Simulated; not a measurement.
# FeAuO2 (R-3m): settings compared

One crystal, FeAuO2, is run at these levels: PBEsol+U, LDA+U; tasks: single point.

Everything below comes from runs of the program. Logs are shortened: lines on timing, memory, paths and dates and some standing lists are left out, and cuts for length are marked.

### 1 The structure

The structure is trigonal, space group R-3m (No. 166). Conventional cell: a = 3.568 Å, b = 3.568 Å, c = 20.208 Å, α = 90.00°, β = 90.00°, γ = 120.00°. Au (site symmetry -3m) has 2 O at 2.15 Å as nearest neighbours. Fe (site symmetry -3m) has 6 O at 2.39 Å as nearest neighbours. Around O (site symmetry 3m) lie 1 Au at 2.15 Å and 3 Fe at 2.39 Å.

The cell was built by a generator and needn't be a form met in nature.

### 2 Single point, PBEsol+U, collinear spin, random start

Input file input.yaml:

```yaml
crystal:
  lattice:
    - [1.78408228, 1.03004039, 6.73594102]
    - [-1.78408228, 1.03004039, 6.73594102]
    - [0.0, -2.06008077, 6.73594102]
  atoms:
    - { symbol: Au, position: [0.0, 0.0, 0.0] }
    - { symbol: Fe, position: [0.5, 0.5, 0.5], spin: -2.87 }
    - { symbol: O, position: [0.1066, 0.1066, 0.1066] }
    - { symbol: O, position: [0.8934, 0.8934, 0.8934] }
hamiltonian:
  xc: pbesol
  pseudopotentials: { kind: paw }
  hubbard:
    sites:
      - { species: Au, l: d, u_eff: 5.0 }
      - { species: Fe, l: d, u_eff: 5.0 }
magnetization:
  spin_polarized: true
kpoints:
  mp_grid: { grid: [6, 6, 6] }
scf:
  occupations: { method: gaussian, width: 0.05 }
output:
  forces: true
  stress: true
  eigenvalues: true
  write_density: true
  write_potential: true
  elf: true
  volumetric_format: npy
```

Potentials or basis: built-in PAW.

The run is started by

```sh
> dft run input.yaml --threads 2 --pin off --max-ram 5632MiB --backend cpu --events-out ev --progress --plain --runs-dir out
```

Log:

```text
Warning: RAYON_NUM_THREADS=2 ignored (pool sized by the plan → 2); use --threads N
basis.fft_grid_basis auto: the FFT boxes are laid along the combinations [[1, -1, 0], [0, 1, 0], [0, -1, 1]] of the cell's own vectors, 3.568, 7.044 and 3.568 Å long. The dense box has 24×48×24 points. Along the cell's own vectors, as sized, it would have 48×48×48, 4.00 times as many. Of the 12 symmetry operations that the crystal satisfies within crystal.symmetry.tolerance (time reversal apart; of a slab, those that keep its plane) the dense box along the cell's own vectors carries 12, and the one as laid loses 8 of those. basis.fft_grid_basis: typed keeps the cell's own vectors: state it where this run's energies or levels are differenced outside the engine with another run's, or held beside a run that keeps those vectors. Those combinations have planes normal to reciprocal vector 3, as the cell's own vectors have. Each planar average written beside output.write_density, output.write_potential has a row for each plane of the box: 24. The volumetric files lie along those combinations, not along the cell's own vectors: a cube or XSF file states them, and fields.json those of NumPy files.
Au: projections on atomic orbitals take those of the free atom [Kr 4d10 4f14] 5s2 5p6 5d10 6s1, of charge +0.00 (hamiltonian.pseudopotentials.projection_atoms); the dataset's partial waves leave at most 9.9e-5 of an orbital's norm unspanned inside its sphere
Fe: projections on atomic orbitals take those of the free atom [Ne] 3s2 3p6 3d6 4s2, of charge +0.00 (hamiltonian.pseudopotentials.projection_atoms); the dataset's partial waves leave at most 1.1e-6 of an orbital's norm unspanned inside its sphere
O: projections on atomic orbitals take those of the free atom [He] 2s2 2p4, of charge +0.00 (hamiltonian.pseudopotentials.projection_atoms); the dataset's partial waves leave at most 1.9e-8 of an orbital's norm unspanned inside its sphere
Engine: dft, x86_64-unknown-linux-gnu
Pseudopotentials: kind: paw
Pseudopotential: Au, paw, valence charge 19, recommended cutoff 420 eV (normal), Au.paw
Pseudopotential: Fe, paw, valence charge 16, recommended cutoff 420 eV (normal), Fe.paw
Pseudopotential: O, paw, valence charge 6, recommended cutoff 420 eV (normal), O.paw
Functional definition: PBEsol
  exchange = pbesol_x
  correlation = pbesol_c
Crystal: 4 atoms, lattice volume = 74.271 Å³
Basis set: ecut = 420 eV, 1439 PW (Γ), FFT grids on a1−a2, a2, −a2+a3, exchange–correlation on 48×96×48 points (8 copies of the dense FFT grid, shifted against one another)
Bands: 30, of which v1, the nominal top of the filled ones, is band 24 counted from 1 (23 counted from 0)
Symmetry: 12 space group operations
Space group: R-3m (ITA 166), of the structure as read, at distance tolerance 4.2e-5 Å
Magnetic group: BNS 166.97 (UNI 1327), of the structure as read, at distance tolerance 4.2e-5 Å
k-points: 32 of 216
Non-local potential: Au, projectors of the file, l = 0: 3, l = 1: 2, l = 2: 2, l = 3: 1
Non-local potential: Fe, projectors of the file, l = 0: 3, l = 1: 2, l = 2: 3, l = 3: 1
Non-local potential: O, projectors of the file, l = 0: 2, l = 1: 2, l = 2: 1
PAW form: soft (Blöchl's): semilocal exchange-correlation on the pseudo side does not see the compensation charge
PAW frozen core: Au, regenerated for the run's functional, and the local potential with it (the file was generated under x = pbe(κ = 0.804, μ = 0.2195149727645171), c = pbe(β = 0.06672455060314922))
PAW frozen core: Fe, regenerated for the run's functional, and the local potential with it (the file was generated under x = pbe(κ = 0.804, μ = 0.2195149727645171), c = pbe(β = 0.06672455060314922))
PAW frozen core: O, regenerated for the run's functional, and the local potential with it (the file was generated under x = pbe(κ = 0.804, μ = 0.2195149727645171), c = pbe(β = 0.06672455060314922))
PAW one-centre angular grid: Au, 590 points (default); XC on 64 Gauss nodes
PAW one-centre angular grid: Fe, 590 points (default); XC on 64 Gauss nodes
PAW one-centre angular grid: O, 110 points (default); XC on 64 Gauss nodes
Initial density: superposition of atomic densities (chi_scale 0.1, normalization cell, long waves kept (reshape's long-wave potential 0.68 eV rms))
Starting moments: Σ|m| = 2.87 μB on 1 of 4 sites
Initial wavefunctions: pseudopotential atomic-orbital guess
Functional: x = pbesol(κ = 0.804, μ = 0.12345679012345678), c = pbesol(β = 0.046)
SCF iter   1: F=—  HF=-18590.418436 eV  |F-HF|=—  |Δ(HF+E_count)|=         —  Δρ=3.70e-1 (↑3.70e-1 ↓1.49e-1)  dr2=3.32e2  dr2_m=1.05e1  M=-0.185 μB ∫|m|=0.230 μB  β_m=0.30  ethr=3.10e-3  ⟨swp⟩=5.4  Hψ=7281  notcnv=0
preconditioner: auto → Kerker (q_TF=auto, 2.528 Å⁻¹)  [metal: Δε(μ)=0.027 eV  Ē_g=9.686 eV  σ=0.050 eV  W_gap=0.30  n_scr=22 (ndim 8)  ℏωp=24.0 eV  f_vac=0.052  D(μ)=7.65/eV (n_scr^D=104)]
spin=Collinear: Kerker preconditioning applied to the charge; magnetization (m = ρ↑ − ρ↓) channel mixes plain (no charge-response kernel on spin).
SCF iter   2: F=—  HF=-18572.348132 eV  |F-HF|=—  |Δ(HF+E_count)|=    1.81e1  Δρ=2.12e-1 (↑2.12e-1 ↓6.06e-2)  dr2=2.58e1  dr2_m=7.97e0  M=-4.991 μB ∫|m|=4.991 μB  β_m=1.00  ethr=3.10e-3  ⟨swp⟩=4.0  Hψ=5253  notcnv=0  defer=93
preconditioner: auto → Resta (q_TF=auto, 2.528 Å⁻¹)  ε∞=7.4  [insulator: Δε(μ)=0.087 eV  Ē_g=9.489 eV  σ=0.050 eV  W_gap=0.56  n_scr=22 (ndim 8)  ℏωp=24.0 eV  f_vac=0.041  D(μ)=0.41/eV (n_scr^D=2)  ε∞_Penn≈7.4]
spin=Collinear: Resta preconditioning applied to the charge; magnetization (m = ρ↑ − ρ↓) channel mixes plain (no charge-response kernel on spin).
SCF iter   3: F=—  HF=-18568.004507 eV  |F-HF|=—  |Δ(HF+E_count)|=    4.34e0  Δρ=7.42e-2 (↑7.42e-2 ↓4.94e-2)  dr2=8.65e0  dr2_m=1.24e-1  M=-5.000 μB ∫|m|=5.000 μB  β_m=1.00  ethr=3.10e-3  ⟨swp⟩=3.7  Hψ=4562  notcnv=0  defer=77
SCF iter   4: F=—  HF=-18568.113572 eV  |F-HF|=—  |Δ(HF+E_count)|=   1.09e-1  Δρ=3.71e-2 (↑3.71e-2 ↓1.57e-2)  dr2=8.53e-1  dr2_m=2.92e-1  M=-4.973 μB ∫|m|=4.973 μB  β_m=0.30  ethr=3.10e-3  ⟨swp⟩=3.5  Hψ=4607  notcnv=0  defer=91
Mixer restart at iter 4: flushing history
spin-set hold released at iteration 4 (site moments contracting): the magnetisation degrees of freedom join the quasi-Newton model from the next iteration; the mixer history was flushed
SCF iter   5: F=—  HF=-18568.921901 eV  |F-HF|=—  |Δ(HF+E_count)|=   8.08e-1  Δρ=1.81e-2 (↑1.81e-2 ↓1.39e-2)  dr2=7.25e-1  dr2_m=2.96e-2  M=-5.000 μB ∫|m|=5.000 μB  β_m=0.46  ethr=1.82e-3  ⟨swp⟩=2.4  Hψ=2944  notcnv=0  defer=91
SCF iter   6: F=—  HF=-18569.526645 eV  |F-HF|=—  |Δ(HF+E_count)|=   6.05e-1  Δρ=1.35e-2 (↑1.35e-2 ↓7.35e-3)  dr2=7.67e-2  dr2_m=4.42e-2  M=-5.000 μB ∫|m|=5.000 μB  β_m=0.61  ethr=1.54e-3  ⟨swp⟩=2.0  Hψ=3261  notcnv=0  defer=91
SCF iter   7: F=—  HF=-18569.861659 eV  |F-HF|=—  |Δ(HF+E_count)|=   3.35e-1  Δρ=1.20e-2 (↑1.20e-2 ↓2.52e-3)  dr2=1.04e-1  dr2_m=2.45e-2  M=-5.000 μB ∫|m|=5.000 μB  β_m=0.65  ethr=1.63e-4  ⟨swp⟩=2.4  Hψ=3953  notcnv=0  defer=91
SCF iter   8: F=—  HF=-18569.878965 eV  |F-HF|=—  |Δ(HF+E_count)|=   1.73e-2  Δρ=1.13e-2 (↑1.13e-2 ↓1.27e-3)  dr2=1.14e-1  dr2_m=2.03e-2  M=-5.000 μB ∫|m|=5.001 μB  β_m=0.83  ethr=1.63e-4  ⟨swp⟩=2.1  Hψ=2451  notcnv=0  defer=91
SCF iter   9: F=—  HF=-18569.875783 eV  |F-HF|=—  |Δ(HF+E_count)|=   3.18e-3  Δρ=7.06e-3 (↑7.06e-3 ↓8.43e-4)  dr2=5.23e-2  dr2_m=6.85e-3  M=-5.000 μB ∫|m|=5.001 μB  β_m=0.91  ethr=1.63e-4  ⟨swp⟩=2.1  Hψ=2361  notcnv=0  defer=87
SCF iter  10: F=—  HF=-18569.870526 eV  |F-HF|=—  |Δ(HF+E_count)|=   5.26e-3  Δρ=5.22e-4 (↑5.22e-4 ↓2.08e-4)  dr2=1.38e-4  dr2_m=5.40e-5  M=-5.000 μB ∫|m|=5.001 μB  β_m=0.96  ethr=1.11e-4  ⟨swp⟩=2.0  Hψ=2529  notcnv=0  defer=84
SCF iter  11: F=—  HF=-18569.871016 eV  |F-HF|=—  |Δ(HF+E_count)|=   4.91e-4  Δρ=2.36e-4 (↑2.36e-4 ↓1.24e-4)  dr2=3.07e-5  dr2_m=1.42e-5  M=-5.000 μB ∫|m|=5.001 μB  β_m=0.98  ethr=2.93e-7  ⟨swp⟩=2.0  Hψ=3116  notcnv=0  defer=84
SCF iter  12: F=—  HF=-18569.871083 eV  |F-HF|=—  |Δ(HF+E_count)|=   6.64e-5  Δρ=9.47e-5 (↑9.47e-5 ↓8.25e-5)  dr2=9.58e-6  dr2_m=2.04e-6  M=-5.000 μB ∫|m|=5.001 μB  β_m=0.90  ethr=6.53e-8  ⟨swp⟩=2.0  Hψ=3329  notcnv=0  defer=84
SCF iter  13: F=—  HF=-18569.871096 eV  |F-HF|=—  |Δ(HF+E_count)|=   1.33e-5  Δρ=3.45e-5 (↑3.45e-5 ↓1.02e-5)  dr2=1.02e-6  dr2_m=1.89e-7  M=-5.000 μB ∫|m|=5.001 μB  β_m=0.95  ethr=2.04e-8  ⟨swp⟩=2.0  Hψ=3269  notcnv=0  defer=84
SCF iter  14: F=-18569.871097 eV  HF=-18569.871097 eV  |F-HF|=4.96e-8  |Δ(HF+E_count)|=   1.40e-6  Δρ=8.96e-6 (↑8.96e-6 ↓4.74e-6)  dr2=4.86e-8  dr2_m=1.67e-8  M=-5.000 μB ∫|m|=5.001 μB  ethr=2.13e-10  ⟨swp⟩=9.4  Hψ=13116  notcnv=0
SCF 1 converged in 14 iterations: F = -18569.871097 eV  dr2 = 4.86e-8
SCF converged after 14 iterations
Magnetization: -5.0000 μB (21.0000 up, 26.0000 down)
Absolute magnetization: 5.0015 μB (∫|ρ↑−ρ↓|, with the PAW one-centre terms)
Spin contamination: 0.0055 ħ² per cell (⟨S²⟩ above its minimum at these occupations)
Per-site moments (μB) at R_I (Å): [(-0.05049424299470905, 0.8885884995058501), (-4.025852033357644, 0.9863222154811813), (-0.3157706383472823, 0.8885884995058501), (-0.3157706383472819, 0.8885884995058515)]
Free energy (F): -18569.871097 eV
Harris-Foulkes:  -18569.871097 eV  (|F-HF|=4.96e-8)
Internal energy: -18569.871097 eV  (E = F + TS)
E sigma→0 (E₀):  -18569.871097 eV
Fermi energy:    5.949254 eV
--- Per-component energies (eV) ---
  E_band       = -925.056934
  E_kinetic    = 1267.832466
  E_local      = -6370.447436  (includes V_loc(G=0)·N_el)
  E_nonlocal   = 405.275741
  E_hartree    = 2567.440343
  E_xc         = -475.345701
  E_vxc        = -594.119929  (∫ρ·V_xc dr)
  E_hubbard    = 2.071867  (on-site DFT+U / exact-exchange correction)
  E_vhub       = -34.761459  (the Hubbard potential's part of the band-sum identity)
  E_paw        = -11206.539938  (= ΣΔE_a)
  E_vpaw       = -733.724986  (= ΣTr[D̂ρ^β])
  E_aug_tail   = 0.006567  (compensation charges beyond the density's cutoff)
  E_ewald      = -4760.724264
  E_core_change = 0.559257  (= ΣΔE_core)
  E_smearing   = -0.000000  (= −TS)
  E_closure    = -0.000000  (closes the sum)
  Σ components = -18569.871097   (vs F -18569.871097, Δ=0.00e0)
--- Forces (eV/Å), atoms counted from 1 ---
  atom   1  Au     0.00000000    -0.00000000     0.00000000
  atom   2  Fe     0.00000000     0.00000000     0.00000000
  atom   3  O      0.00000000     0.00000000     1.57648344
  atom   4  O     -0.00000000    -0.00000000    -1.57648344
  max |Σ_I F_I| component: 9.25e-18 eV/Å
--- Stress (GPa, compression-positive) ---
      -21.877466       0.000000      -0.000000
        0.000000     -21.877466      -0.000000
       -0.000000      -0.000000     -25.509658
  P = ⅓ Tr σ = -23.0882 GPa (-230.882 kbar)
--- Band table (eV; the first three rows and the last of 64) ---
  k-point 0 ↑: bands = ["-96.5991", "-80.9074", "-48.2132", "-47.9405", "-47.9405", "-47.1217", "-47.0582", "-47.0582", "-10.6503", "-10.0060", "0.6010", "2.2113", "2.2113", "2.4313", "2.4313", "2.7608", "4.1262", "4.1262", "4.2859", "5.0206", "5.0206", "6.9813", "7.0746", "7.0746", "7.9163", "7.9443", "7.9443", "11.3087", "11.7238", "17.2600"]
  k-point 1 ↑: bands = ["-96.5990", "-80.9073", "-48.2130", "-47.9431", "-47.9412", "-47.1216", "-47.0595", "-47.0585", "-10.5730", "-9.9983", "0.7060", "1.9613", "2.1856", "2.3171", "2.6101", "3.2097", "3.8065", "4.0821", "4.2651", "4.6871", "4.9596", "6.8158", "7.1253", "7.5641", "7.8724", "7.9126", "8.1515", "11.7112", "12.2686", "16.8754"]
  k-point 2 ↑: bands = ["-96.5990", "-80.9071", "-48.2126", "-47.9482", "-47.9426", "-47.1213", "-47.0621", "-47.0592", "-10.4043", "-9.9925", "0.9480", "1.5853", "2.0716", "2.1354", "3.0022", "3.0061", "3.7424", "3.9381", "4.4423", "4.9470", "4.9663", "6.5377", "7.0720", "7.7765", "7.9177", "7.9535", "8.9743", "11.8626", "13.4452", "14.1811"]
  k-point 31 ↓: bands = ["-96.6303", "-85.6586", "-51.8095", "-51.7074", "-51.7074", "-48.2603", "-47.9725", "-47.9725", "-10.9767", "-10.7769", "-1.8890", "-1.7047", "-1.7047", "-1.4325", "-1.4325", "1.2632", "2.1528", "2.1528", "2.3785", "2.3800", "2.3800", "2.8172", "4.8343", "4.8343", "5.0618", "5.0618", "8.0689", "9.2000", "12.3566", "14.9832"]
Occupation matrices written to <dir>
```

Run time: 16 s. Hardware: 2 threads of Intel Xeon at 2.70GHz, shared host; peak memory 0.53 GiB.

Results:

```yaml
Free_energy: -18569.8711 eV
Pressure: -23.1 GPa
Largest_force: 1.576 eV/Å
Band_gap_on_the_k_mesh: 0.45 eV, indirect (least direct gap 0.77 eV)
Net_moment: -5.00 μB per cell
Absolute_moment: 5.00 μB per cell
Site_moments: Au -0.05; Fe -4.03; O -0.32 μB
```

Forces on the atoms (eV/Å):
```
Au   0.000  0.000  0.000
Fe   0.000  0.000  0.000
O    0.000  0.000  1.576
O    0.000  0.000 -1.576
```

Levels at points of the mesh, in eV from the valence-band top:
Spin up:
```tsv
k point	band 18	band 19	band 20	band 21	band 22	band 23	band 24	band 25
(0.00, 0.00, 0.00)	-1.60	-1.44	-0.70	-0.70	1.26	1.35	1.35	2.19
(0.00, 0.00, -0.50)	-1.88	-1.10	-0.74	-0.01	0.78	1.26	2.00	2.25
(0.00, -0.50, -0.50)	-1.61	-1.41	-1.38	-0.39	0.80	1.48	2.01	2.25
(-0.50, -0.50, -0.50)	-2.08	-2.08	-0.14	-0.14	1.21	1.21	2.12	2.16
```
Spin down:
| k point | band 24 | band 25 | band 26 | band 27 | band 28 | band 29 |
| --- | --- | --- | --- | --- | --- | --- |
| (0.00, 0.00, 0.00) | -1.28 | -0.35 | -0.35 | 0.73 | 5.11 | 5.28 |
| (0.00, 0.00, -0.50) | -1.23 | -0.89 | -0.24 | 4.30 | 4.40 | 5.38 |
| (0.00, -0.50, -0.50) | -1.97 | -0.29 | 0.00 | 4.38 | 4.76 | 6.20 |
| (-0.50, -0.50, -0.50) | -0.89 | -0.66 | -0.66 | 2.35 | 3.48 | 6.63 |

Eigenvalues of the final occupation matrices:
| site | spin | trace | eigenvalues |
| --- | --- | --- | --- |
| site 1 | 1 | 4.84 | 0.88 0.99 0.99 1.00 1.00 |
| site 1 | 2 | 4.88 | 0.89 1.00 1.00 1.00 1.00 |
| site 2 | 1 | 0.86 | 0.02 0.03 0.03 0.38 0.38 |
| site 2 | 2 | 4.99 | 1.00 1.00 1.00 1.00 1.00 |

Caveat: the magnetic or orbital state may not be the lowest; the pressure holds a Pulay correction of +0.4 GPa for the finite cutoff; spin-orbit coupling is left out, which moves the levels of the heavy elements; a cell with one magnetic atom can't hold antiferromagnetic order, which such compounds often take; the PAW data sets come from PBE, with cores solved anew for the run's functional, which leaves a small shift of forces and pressure; forces of over 1 eV/Å show positions far from the minimum, so gaps and moduli don't describe the material at rest. The state reached can hang on the start; a lower one may exist.

### 3 Single point, LDA+U, collinear spin, random start

input.yaml, as its differences from that of step 2:

```diff
@@ -7,3 +7,3 @@
     - { symbol: Au, position: [0.0, 0.0, 0.0] }
-    - { symbol: Fe, position: [0.5, 0.5, 0.5], spin: -2.87 }
+    - { symbol: Fe, position: [0.5, 0.5, 0.5], spin: -2.39 }
     - { symbol: O, position: [0.1066, 0.1066, 0.1066] }
@@ -11,3 +11,3 @@
 hamiltonian:
-  xc: pbesol
+  xc: lda
   pseudopotentials: { kind: paw }
@@ -27,5 +27 @@
   eigenvalues: true
-  write_density: true
-  write_potential: true
-  elf: true
-  volumetric_format: npy
```

Potentials or basis: built-in PAW.

The run is started by

```sh
> dft run input.yaml --threads 2 --pin off --max-ram 5632MiB --backend cpu --events-out ev --progress --plain --runs-dir out
```

Run time: 15 s. Hardware: 2 threads of Intel Xeon at 2.70GHz, shared host; peak memory 0.51 GiB.

Results (log left out):

| Item | Value |
| --- | --- |
| Free energy | -18386.7532 eV |
| Pressure | -26.0 GPa |
| Largest force | 1.483 eV/Å |
| Band gap on the k mesh | 0.44 eV, indirect (least direct gap 0.74 eV) |
| Net moment | -5.00 μB per cell |
| Absolute moment | 5.00 μB per cell |
| Site moments | Au -0.05; Fe -4.01; O -0.32 μB |

Forces in eV/Å, atoms in the order of the input:
```
Au   0.000  0.000  0.000
Fe   0.000  0.000  0.000
O    0.000  0.000  1.483
O    0.000  0.000 -1.483
```

Stress tensor (GPa, compression positive):
```
-24.27   0.00   0.00
  0.00 -24.27   0.00
  0.00   0.00 -29.56
```

Levels at points of the mesh, in eV from the valence-band top:
Spin up:
| k point | band 17 | band 18 | band 19 | band 20 | band 21 | band 22 | band 23 | band 24 | band 25 | band 26 |
| --- | --- | --- | --- | --- | --- | --- | --- | --- | --- | --- |
| (0.00, 0.00, 0.00) | -1.59 | -1.59 | -1.44 | -0.70 | -0.70 | 1.21 | 1.28 | 1.28 | 1.95 | 2.03 |
| (0.00, 0.00, -0.50) | -2.02 | -1.88 | -1.09 | -0.73 | -0.01 | 0.76 | 1.24 | 1.76 | 1.99 | 2.03 |
| (0.00, -0.50, -0.50) | -1.86 | -1.62 | -1.40 | -1.37 | -0.39 | 0.78 | 1.45 | 1.77 | 1.99 | 2.05 |
| (-0.50, -0.50, -0.50) | -2.80 | -2.08 | -2.08 | -0.13 | -0.13 | 1.16 | 1.16 | 1.87 | 1.94 | 1.94 |
Spin down:
| k point | band 22 | band 23 | band 24 | band 25 | band 26 | band 27 | band 28 | band 29 | band 30 |
| --- | --- | --- | --- | --- | --- | --- | --- | --- | --- |
| (0.00, 0.00, 0.00) | -1.86 | -1.28 | -1.28 | -0.33 | -0.33 | 0.75 | 5.09 | 5.23 | 11.09 |
| (0.00, 0.00, -0.50) | -1.52 | -1.47 | -1.22 | -0.88 | -0.23 | 4.26 | 4.38 | 5.35 | 8.24 |
| (0.00, -0.50, -0.50) | -2.09 | -2.08 | -1.97 | -0.27 | 0.00 | 4.34 | 4.73 | 6.14 | 6.73 |
| (-0.50, -0.50, -0.50) | -2.93 | -0.88 | -0.88 | -0.66 | -0.66 | 2.35 | 3.44 | 6.60 | 9.20 |

Eigenvalues of the final occupation matrices:
| site | spin | trace | eigenvalues |
| --- | --- | --- | --- |
| site 1 | 1 | 4.83 | 0.87 0.98 0.98 1.00 1.00 |
| site 1 | 2 | 4.88 | 0.89 1.00 1.00 1.00 1.00 |
| site 2 | 1 | 0.87 | 0.03 0.04 0.04 0.38 0.38 |
| site 2 | 2 | 4.99 | 1.00 1.00 1.00 1.00 1.00 |

Caveat: the magnetic or orbital state may not be the lowest; the pressure holds a Pulay correction of +0.5 GPa for the finite cutoff; spin-orbit coupling is left out, which moves the levels of the heavy elements; a cell with one magnetic atom can't hold antiferromagnetic order, which such compounds often take; the PAW data sets come from PBE, with cores solved anew for the run's functional, which leaves a small shift of forces and pressure; forces of over 1 eV/Å show positions far from the minimum, so gaps and moduli don't describe the material at rest. A k mesh can miss the band edges.

(Part 1 of 3 ends here.)
